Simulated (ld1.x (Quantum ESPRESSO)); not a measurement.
# Zinc: generating and testing an ultrasoft potential

Aim: build the potential from the settings below, then test how well it stands in for the atom: other configurations, scattering, ghost states and the plane-wave cutoff that it needs.

Method: ld1.x (Quantum ESPRESSO) 7.5, PBE, scalar-relativistic.

### 1 The atom and the settings

The settings as typed:

* element: zinc (Zn, Z = 30)
* type: ultrasoft
* frozen core: [Ne]
* valence charge: 20
* reference configuration: 3s2 3p6 3d10 4s2 4p0
* partial waves: 3s (bound): rcut 1.00, rcutus 1.25 bohr; 4s (bound): rcut 1.00, rcutus 1.25 bohr; 3p (bound): rcut 1.00, rcutus 1.25 bohr; 4p (bound, empty): rcut 1.00, rcutus 1.25 bohr; 3d (bound): rcut 1.25, rcutus 1.40 bohr; 3d channel at 3.35 Ry: rcut 1.25, rcutus 1.40 bohr
* local potential: all-electron potential smoothed inside 1.25 bohr (lloc = -1)
* core correction: not asked for
* augmentation charge: PSQ, inside the norm-conserving radii

The outer shells as boxes (Hund's rule for the drawing; the calculation is spin-unpolarised):

```
[Ne] core
3s [↑↓]
3p [↑↓][↑↓][↑↓]
3d [↑↓][↑↓][↑↓][↑↓][↑↓]
4s [↑↓]
4p [  ][  ][  ]
```

### 2 The generation run

Input file Zn.in:

```
 &input
   title='Zn', zed=30., rel=1, dft='PBE', iswitch=3,
   config='[Ar] 3d10 4s2 4p0',
   nld=3, rlderiv=1.55, eminld=-11.0, emaxld=5.0, deld=0.04
 /
 &inputp
   pseudotype=3, tm=.true., lloc=-1, rcloc=1.25,
   nlcc=.false.,
   which_augfun='PSQ', rmatch_augfun_nc=.true.,
   file_pseudopw='Zn.UPF', file_wfcaegen='ae.wfc', file_wfcncgen='nc.wfc', file_beta='beta', file_chi='chi', file_wfcusgen='us.wfc'
 /
6
3S  1  0   2.00   0.00  1.00  1.25  0.0
4S  2  0   2.00   0.00  1.00  1.25  0.0
3P  2  1   6.00   0.00  1.00  1.25  0.0
4P  3  1   0.00   0.00  1.00  1.25  0.0
3D  3  2  10.00   0.00  1.25  1.40  0.0
3D  3  2   0.00   3.35  1.25  1.40  0.0
 &test
   configts(1)='3s2 3p6 3d10 4s2 4p0'
 /
```

Command:

```
$ ld1.x < Zn.in > Zn.out
```

The output, Zn.out (without the banner and most projector matrices):

```text
     Program LD1 v.7.5
     --------------------------- All-electron run ----------------------------

     Zn
     scalar relativistic calculation

     atomic number is 30.00
     dft =PBE   lsd =0 sic =0 latt =0  beta=0.20 tr2=1.0E-14
     Exchange-correlation= PBE
                           (   1   4   3   4   0   0   0)
     mesh =1201 r(mesh) =  99.36527 a.u. xmin = -7.00 dx = 0.01250
     1 Ry =  13.60569312 eV, c = 137.03599908

     n l     nl                  e(Ry)          e(Ha)          e(eV)
     1 0     1S 1( 2.00)      -700.1289      -350.0645     -9525.7391
     2 0     2S 1( 2.00)       -85.1358       -42.5679     -1158.3320
     2 1     2P 1( 6.00)       -73.7947       -36.8974     -1004.0284
     3 0     3S 1( 2.00)        -9.4984        -4.7492      -129.2320
     3 1     3P 1( 6.00)        -6.1299        -3.0650       -83.4022
     3 2     3D 1(10.00)        -0.7453        -0.3726       -10.1401
     4 0     4S 1( 2.00)        -0.4394        -0.2197        -5.9784
     4 1     4P 1( 0.00)        -0.0820        -0.0410        -1.1157

     final scf error:  2.0E-15 reached in  27 iterations

     Etot =   -3592.040867 Ry,   -1796.020433 Ha,  -48872.205716 eV

     Ekin =    3649.231452 Ry,    1824.615726 Ha,   49650.323265 eV
     Encl =   -8655.752198 Ry,   -4327.876099 Ha, -117767.508157 eV
     Eh   =    1557.506062 Ry,     778.753031 Ha,   21190.949512 eV
     Exc  =    -143.026182 Ry,     -71.513091 Ha,   -1945.970336 eV

     normalization and overlap integrals

     s(1S/1S) =  1.000000  <r> =   0.0503  <r2> =    0.0034  r(max) =   0.0329
     s(2S/2S) =  1.000000  <r> =   0.2262  <r2> =    0.0604  r(max) =   0.1894
     s(2P/2P) =  1.000000  <r> =   0.1983  <r2> =    0.0482  r(max) =   0.1513
     s(3S/3S) =  1.000000  <r> =   0.6810  <r2> =    0.5360  r(max) =   0.5908
     s(3P/3P) =  1.000000  <r> =   0.7133  <r2> =    0.6015  r(max) =   0.5908
     s(3D/3D) =  1.000000  <r> =   0.9115  <r2> =    1.1324  r(max) =   0.5691
     s(4S/4S) =  1.000000  <r> =   2.6547  <r2> =    8.2934  r(max) =   2.0882
     s(4P/4P) =  1.000000  <r> =   4.3426  <r2> =   23.2889  r(max) =   3.0765

     ------------------------ End of All-electron run ------------------------

     --------------------- Generating US pseudopotential ---------------------

      Generating local potential from pseudized AE potential:
      Matching radius rcloc =   1.2500

      Local pseudo, rcloc= 1.251 Estimated cut-off energy=    15.94 Ry
      Wfc-us  3S rcutus= 1.251  Estimated cut-off energy=    35.41 Ry
      Wfc-us  4S rcutus= 1.251  Estimated cut-off energy=    72.98 Ry
      Wfc-us  3P rcutus= 1.251  Estimated cut-off energy=    54.32 Ry
      Wfc-us  4P rcutus= 1.251  Estimated cut-off energy=   102.32 Ry
      Wfc-us  3D rcutus= 1.417  Estimated cut-off energy=    58.20 Ry
      Wfc-us  3D rcutus= 1.417  Estimated cut-off energy=    49.26 Ry

     Q pseudized with Bessel functions
     Expected ecutrho=     434.9789 due to l1=  1   l2=  2

     ------------------- End of pseudopotential generation -------------------

     [... the all-electron block is printed once more ...]


     Computing logarithmic derivative in   1.55671
     Computing logarithmic derivative in   1.55671
     Computing the partial wave expansion
     R is outside the sphere for l=    0 j= 0.00
     R is outside the sphere for l=    0 j= 0.00
     R is outside the sphere for l=    1 j= 0.00
     R is outside the sphere for l=    1 j= 0.00
     R is outside the sphere for l=    2 j= 0.00
     R is outside the sphere for l=    2 j= 0.00

     ---------------------- Testing the pseudopotential ----------------------

     Zn
     scalar relativistic calculation

     atomic number is 30.00   valence charge is 20.00
     dft =PBE   lsd =0 sic =0 latt =0  beta=0.20 tr2=1.0E-14
     mesh =1201 r(mesh) =  99.36527 xmin = -7.00 dx = 0.01250

     n l     nl             e AE (Ry)        e PS (Ry)    De AE-PS (Ry)
     1 0     3S   1( 2.00)       -9.49837       -9.49833       -0.00004
     2 1     3P   1( 6.00)       -6.12995       -6.12991       -0.00003
     3 2     3D   1(10.00)       -0.74529       -0.74526       -0.00003
     2 0     4S   1( 2.00)       -0.43941       -0.43940       -0.00001
     3 1     4P   1( 0.00)       -0.08200       -0.08200       -0.00000

     eps = 3.9E-16  iter =  6

     Etot =   -3592.040867 Ry,   -1796.020433 Ha,  -48872.205716 eV
     Etotps =  -455.453676 Ry,    -227.726838 Ha,   -6196.762941 eV

     Ekin =      89.346760 Ry,      44.673380 Ha,    1215.624598 eV
     Encl =    -954.469321 Ry,    -477.234660 Ha,  -12986.216671 eV
     Ehrt =     404.024583 Ry,     202.012291 Ha,    5497.034490 eV
     Ecxc =     -41.404554 Ry,     -20.702277 Ha,    -563.337653 eV
     Epseu=      47.048856 Ry,      23.524428 Ha,     640.132295 eV

     ---------------------- End of pseudopotential test ----------------------
```

Wall time 1.9 s (1 thread of Neoverse-V1, shared host). This counts the later configuration tests of the new file too.

All-electron and pseudo partial waves u(r) = r·R(r), from the program's wave files:

```csv
r (bohr),4p AE,4p PS
0.070,0.0715,-0.0165
0.140,0.0881,-0.0629
0.210,0.0352,-0.1301
0.280,-0.0375,-0.2055
0.350,-0.0994,-0.2748
0.420,-0.1393,-0.3258
0.490,-0.1564,-0.3497
0.560,-0.1543,-0.3432
0.630,-0.1380,-0.3086
0.700,-0.1118,-0.2523
0.770,-0.0794,-0.1836
0.840,-0.0435,-0.1116
0.910,-0.0061,-0.0442
0.980,0.0315,0.0143
1.050,0.0684,0.0629
1.120,0.1040,0.1031
1.190,0.1380,0.1380
1.260,0.1702,0.1702
1.330,0.2004,0.2004
1.400,0.2286,0.2286
1.470,0.2549,0.2549
1.540,0.2792,0.2792
1.610,0.3018,0.3018
1.680,0.3225,0.3225
1.750,0.3416,0.3416
1.820,0.3591,0.3591
```

### 3 Configuration tests

Input file Zn.test.in:

```
 &input
   title='Zn', zed=30., rel=1, dft='PBE', iswitch=2,
   config='[Ar] 3d10 4s2 4p0'
 /
 &test
   file_pseudo='Zn.UPF', nconf=8,
   configts(1)='3s2 3p6 3d10 4s2 4p0',
   configts(2)='3s2 3p6 3d10 4s1 4p0',
   configts(3)='3s2 3p6 3d10 4s0 4p0',
   configts(4)='3s2 3p6 3d9 4s0 4p0',
   configts(5)='3s2 3p6 3d9 4s2 4p0',
   configts(6)='3s2 3p6 3d9 4s2 4p1',
   configts(7)='3s1 3p6 3d10 4s2 4p0',
   configts(8)='3s2 3p6 3d10 4s1.5 4p0'
 /
```

Command:

```
$ ld1.x < Zn.test.in > Zn.test.out
```

Zn.test.out, the pseudopotential blocks:

```text
     ---------------------- Testing the pseudopotential ----------------------

     Zn
     scalar relativistic calculation

     atomic number is 30.00   valence charge is 20.00
     dft =PBE   lsd =0 sic =0 latt =0  beta=0.20 tr2=1.0E-14
     mesh =1201 r(mesh) =  99.36527 xmin = -7.00 dx = 0.01250

     n l     nl             e AE (Ry)        e PS (Ry)    De AE-PS (Ry)
     1 0     3S   1( 2.00)       -9.49837       -9.49833       -0.00004
     2 1     3P   1( 6.00)       -6.12995       -6.12991       -0.00003
     3 2     3D   1(10.00)       -0.74529       -0.74526       -0.00003
     2 0     4S   1( 2.00)       -0.43941       -0.43940       -0.00001
     3 1     4P   1( 0.00)       -0.08200       -0.08200       -0.00000

     eps = 3.9E-16  iter =  6

     Etot =   -3592.040867 Ry,   -1796.020433 Ha,  -48872.205716 eV
     Etotps =  -455.453676 Ry,    -227.726838 Ha,   -6196.762941 eV

     Ekin =      89.346760 Ry,      44.673380 Ha,    1215.624598 eV
     Encl =    -954.469321 Ry,    -477.234660 Ha,  -12986.216671 eV
     Ehrt =     404.024583 Ry,     202.012291 Ha,    5497.034490 eV
     Ecxc =     -41.404554 Ry,     -20.702277 Ha,    -563.337653 eV
     Epseu=      47.048856 Ry,      23.524428 Ha,     640.132295 eV

     ---------------------- End of pseudopotential test ----------------------

     ---------------------- Testing the pseudopotential ----------------------

     Zn
     [...]
     n l     nl             e AE (Ry)        e PS (Ry)    De AE-PS (Ry)
     1 0     3S   1( 2.00)      -10.20896      -10.20827       -0.00069
     2 1     3P   1( 6.00)       -6.84159       -6.84102       -0.00057
     3 2     3D   1(10.00)       -1.45234       -1.45252        0.00018
     2 0     4S   1( 1.00)       -1.02881       -1.02880       -0.00000
     3 1     4P   1( 0.00)       -0.57164       -0.57184        0.00019

     eps = 6.5E-15  iter = 11

     Etot =   -3591.314101 Ry,   -1795.657050 Ha,  -48862.317563 eV
     Etotps =  -454.726838 Ry,    -227.363419 Ha,   -6186.873806 eV
     dEtot_ae =       0.726766 Ry
     dEtot_ps =       0.726838 Ry,   Delta E=      -0.000072 Ry

     [...]
     ---------------------- End of pseudopotential test ----------------------

     ---------------------- Testing the pseudopotential ----------------------

     Zn
     [...]
     n l     nl             e AE (Ry)        e PS (Ry)    De AE-PS (Ry)
     1 0     3S   1( 2.00)      -11.03312      -11.03175       -0.00137
     2 1     3P   1( 6.00)       -7.66650       -7.66542       -0.00107
     3 2     3D   1(10.00)       -2.26787       -2.26857        0.00070
     2 0     4S   1( 0.00)       -1.69262       -1.69277        0.00015
     3 1     4P   1( 0.00)       -1.15083       -1.15168        0.00086

     eps = 5.6E-16  iter =  9

     Etot =   -3589.958585 Ry,   -1794.979293 Ha,  -48843.874834 eV
     Etotps =  -453.371119 Ry,    -226.685560 Ha,   -6168.428318 eV
     dEtot_ae =       2.082281 Ry
     dEtot_ps =       2.082556 Ry,   Delta E=      -0.000275 Ry

     [...]
     ---------------------- End of pseudopotential test ----------------------

     ---------------------- Testing the pseudopotential ----------------------

     Zn
     [...]
     n l     nl             e AE (Ry)        e PS (Ry)    De AE-PS (Ry)
     1 0     3S   1( 2.00)      -12.57409      -12.57459        0.00050
     2 1     3P   1( 6.00)       -9.19206       -9.19224        0.00018
     3 2     3D   1( 9.00)       -3.72772       -3.72715       -0.00056
     2 0     4S   1( 0.00)       -2.61361       -2.61495        0.00134
     3 1     4P   1( 0.00)       -1.95828       -1.95625       -0.00203

     eps = 4.7E-16  iter =  9

     Etot =   -3586.979404 Ry,   -1793.489702 Ha,  -48803.341013 eV
     Etotps =  -450.391675 Ry,    -225.195838 Ha,   -6127.890921 eV
     dEtot_ae =       5.061462 Ry
     dEtot_ps =       5.062000 Ry,   Delta E=      -0.000538 Ry

     [...]
     ---------------------- End of pseudopotential test ----------------------

     ---------------------- Testing the pseudopotential ----------------------

     Zn
     [...]
     n l     nl             e AE (Ry)        e PS (Ry)    De AE-PS (Ry)
     1 0     3S   1( 2.00)      -10.75763      -10.75782        0.00018
     2 1     3P   1( 6.00)       -7.37658       -7.37659        0.00001
     3 2     3D   1( 9.00)       -1.93404       -1.93151       -0.00252
     2 0     4S   1( 2.00)       -1.16804       -1.16818        0.00014
     3 1     4P   1( 0.00)       -0.65977       -0.65813       -0.00164

     eps = 3.4E-15  iter = 16

     Etot =   -3590.725187 Ry,   -1795.362593 Ha,  -48854.304978 eV
     Etotps =  -454.138997 Ry,    -227.069498 Ha,   -6178.875827 eV
     dEtot_ae =       1.315680 Ry
     dEtot_ps =       1.314679 Ry,   Delta E=       0.001001 Ry

     [...]
     ---------------------- End of pseudopotential test ----------------------

     ---------------------- Testing the pseudopotential ----------------------

     Zn
     [...]
     n l     nl             e AE (Ry)        e PS (Ry)    De AE-PS (Ry)
     1 0     3S   1( 2.00)      -10.15994      -10.16389        0.00395
     2 1     3P   1( 6.00)       -6.77861       -6.78219        0.00357
     3 2     3D   1( 9.00)       -1.33743       -1.33880        0.00138
     2 0     4S   1( 2.00)       -0.63629       -0.63760        0.00131
     3 1     4P   1( 1.00)       -0.19071       -0.18956       -0.00114

     eps = 9.2E-16  iter = 16

     Etot =   -3591.140966 Ry,   -1795.570483 Ha,  -48859.961944 eV
     Etotps =  -454.553235 Ry,    -227.276617 Ha,   -6184.511819 eV
     dEtot_ae =       0.899901 Ry
     dEtot_ps =       0.900441 Ry,   Delta E=      -0.000540 Ry

     [...]
     ---------------------- End of pseudopotential test ----------------------

     ---------------------- Testing the pseudopotential ----------------------

     Zn
     [...]
     n l     nl             e AE (Ry)        e PS (Ry)    De AE-PS (Ry)
     1 0     3S   1( 1.00)      -10.84800      -10.84888        0.00088
     2 1     3P   1( 6.00)       -7.46566       -7.46414       -0.00152
     3 2     3D   1(10.00)       -2.00586       -2.00627        0.00041
     2 0     4S   1( 2.00)       -1.17466       -1.17413       -0.00053
     3 1     4P   1( 0.00)       -0.66209       -0.66074       -0.00136

     eps = 7.2E-15  iter = 13

     Etot =   -3581.894532 Ry,   -1790.947266 Ha,  -48734.157799 eV
     Etotps =  -445.304417 Ry,    -222.652208 Ha,   -6058.675244 eV
     dEtot_ae =      10.146335 Ry
     dEtot_ps =      10.149259 Ry,   Delta E=      -0.002924 Ry

     [...]
     ---------------------- End of pseudopotential test ----------------------

     ---------------------- Testing the pseudopotential ----------------------

     Zn
     [...]
     n l     nl             e AE (Ry)        e PS (Ry)    De AE-PS (Ry)
     1 0     3S   1( 2.00)       -9.83764       -9.83730       -0.00034
     2 1     3P   1( 6.00)       -6.46974       -6.46946       -0.00028
     3 2     3D   1(10.00)       -1.08333       -1.08338        0.00005
     2 0     4S   1( 1.50)       -0.72323       -0.72322       -0.00001
     3 1     4P   1( 0.00)       -0.31180       -0.31185        0.00006

     eps = 7.5E-16  iter = 11

     Etot =   -3591.751244 Ry,   -1795.875622 Ha,  -48868.265197 eV
     Etotps =  -455.164024 Ry,    -227.582012 Ha,   -6192.822034 eV
     dEtot_ae =       0.289623 Ry
     dEtot_ps =       0.289651 Ry,   Delta E=      -0.000028 Ry

     [...]
     ---------------------- End of pseudopotential test ----------------------
```

Energies count from the reference configuration 3s2 3p6 3d10 4s2 4p0; the error is all-electron less pseudo.

```tsv
valence configuration	charge	ΔE all-electron (eV)	error AE − PS (meV)
3s2 3p6 3d10 4s1 4p0	+1	9.888	-1.0
3s2 3p6 3d10 4s0 4p0	+2	28.331	-3.7
3s2 3p6 3d9 4s0 4p0	+3	68.865	-7.3
3s2 3p6 3d9 4s2 4p0	+1	17.901	+14
3s2 3p6 3d9 4s2 4p1	0	12.244	-7.3
3s1 3p6 3d10 4s2 4p0	+1	138.048	-40
3s2 3p6 3d10 4s1.5 4p0	+0.5	3.941	-0.4
```

### 4 Logarithmic derivatives

Taken from the files of the generation run. The phase is arctan(r·u′/u) with u = r·R, unwrapped, with energies in Ry. A pole is an energy at which the radial function vanishes at the test radius. The pseudo phase is shifted by a multiple of π to meet the all-electron one at the reference energy. Levels narrower than the energy grid can be missing from the poles. Left out: s, where the overlap operator is not positive , so their phases aren't trusted. The last column is the largest difference on the grid between −1 and +1 Ry.

```tsv
channel	radius (bohr)	reference (Ry)	poles AE	poles PS	window around the reference with phases within 0.05 rad (Ry)	largest difference near zero (rad)
p	1.56	-0.08	-5.83	-5.83	the whole range	0.000
d	1.56	-0.75	-0.03	-0.02	the whole range	0.002
```

Phases (rad) along the scan:

```csv
E (Ry),d AE,d PS,p AE,p PS
-11.00,1.381,1.384,1.355,1.355
-10.52,1.376,1.380,1.347,1.347
-10.04,1.372,1.375,1.339,1.339
-9.56,1.367,1.371,1.329,1.328
-9.08,1.362,1.365,1.316,1.316
-8.60,1.356,1.360,1.300,1.300
-8.12,1.350,1.354,1.278,1.277
-7.64,1.343,1.347,1.242,1.242
-7.16,1.335,1.339,1.171,1.171
-6.68,1.327,1.331,0.920,0.919
-6.20,1.317,1.322,-1.131,-1.131
-5.72,1.306,1.311,-1.613,-1.613
-5.24,1.294,1.298,-1.710,-1.710
-4.76,1.279,1.283,-1.756,-1.757
-4.28,1.260,1.265,-1.788,-1.788
-3.80,1.238,1.242,-1.814,-1.814
-3.32,1.207,1.212,-1.837,-1.837
-2.84,1.165,1.170,-1.861,-1.861
-2.36,1.097,1.103,-1.886,-1.886
-1.88,0.969,0.975,-1.914,-1.914
-1.40,0.624,0.630,-1.945,-1.945
-0.92,-0.573,-0.572,-1.983,-1.983
-0.44,-1.366,-1.365,-2.028,-2.028
0.04,-1.592,-1.591,-2.085,-2.085
0.52,-1.698,-1.696,-2.159,-2.159
1.00,-1.768,-1.766,-2.259,-2.259
1.48,-1.824,-1.822,-2.397,-2.399
1.96,-1.877,-1.876,-2.595,-2.599
2.44,-1.933,-1.932,-2.872,-2.883
2.92,-1.997,-1.997,-3.222,-3.241
3.40,-2.077,-2.077,-3.579,-3.603
3.88,-2.182,-2.181,-3.868,-3.894
4.36,-2.329,-2.325,-4.076,-4.101
4.84,-2.545,-2.532,-4.222,-4.245
```

### 5 Cutoff and ghost test in a Bessel basis

A separate test, outside the generator: the pseudo-atom's Hamiltonian at the reference potential is diagonalised in spherical Bessel functions j_l(qr) that vanish at 20 bohr, with q² up to the cutoff.

No cutoffs are read. The overlap operator is not positive in s (lowest eigenvalue -0.378), so the test is not defined there. The ghost test is not conclusive.

### 6 Results

| quantity | value |
| --- | --- |
| cutoffs | not determined |
| bound ghosts | not determined |
| largest test error (AE − PS) | -40 meV, for 3s1 3p6 3d10 4s2 4p0 |
| largest phase difference near zero energy, channels read | 0.002 rad |
| lowest eigenvalue of the overlap (Bessel basis) | -0.378 (s) |
| density cutoff estimated by the generator | 435 Ry |

What this shows: The overlap operator is not positive definite in s, so a plane-wave run would break down once the basis is large enough. By total energies transferability is fair: the largest error is 40 meV on 138.0 eV, for 3s1 3p6 3d10 4s2 4p0. That test lies far up in energy; among those under 40 eV, nearer to bonding, the largest error is 14 meV. No cutoffs are read. Ghosts could not be judged. Near zero energy the phases of the channels with partial waves that could be evaluated agree within 0.002 rad. All of this concerns the isolated atom, not yet a solid.
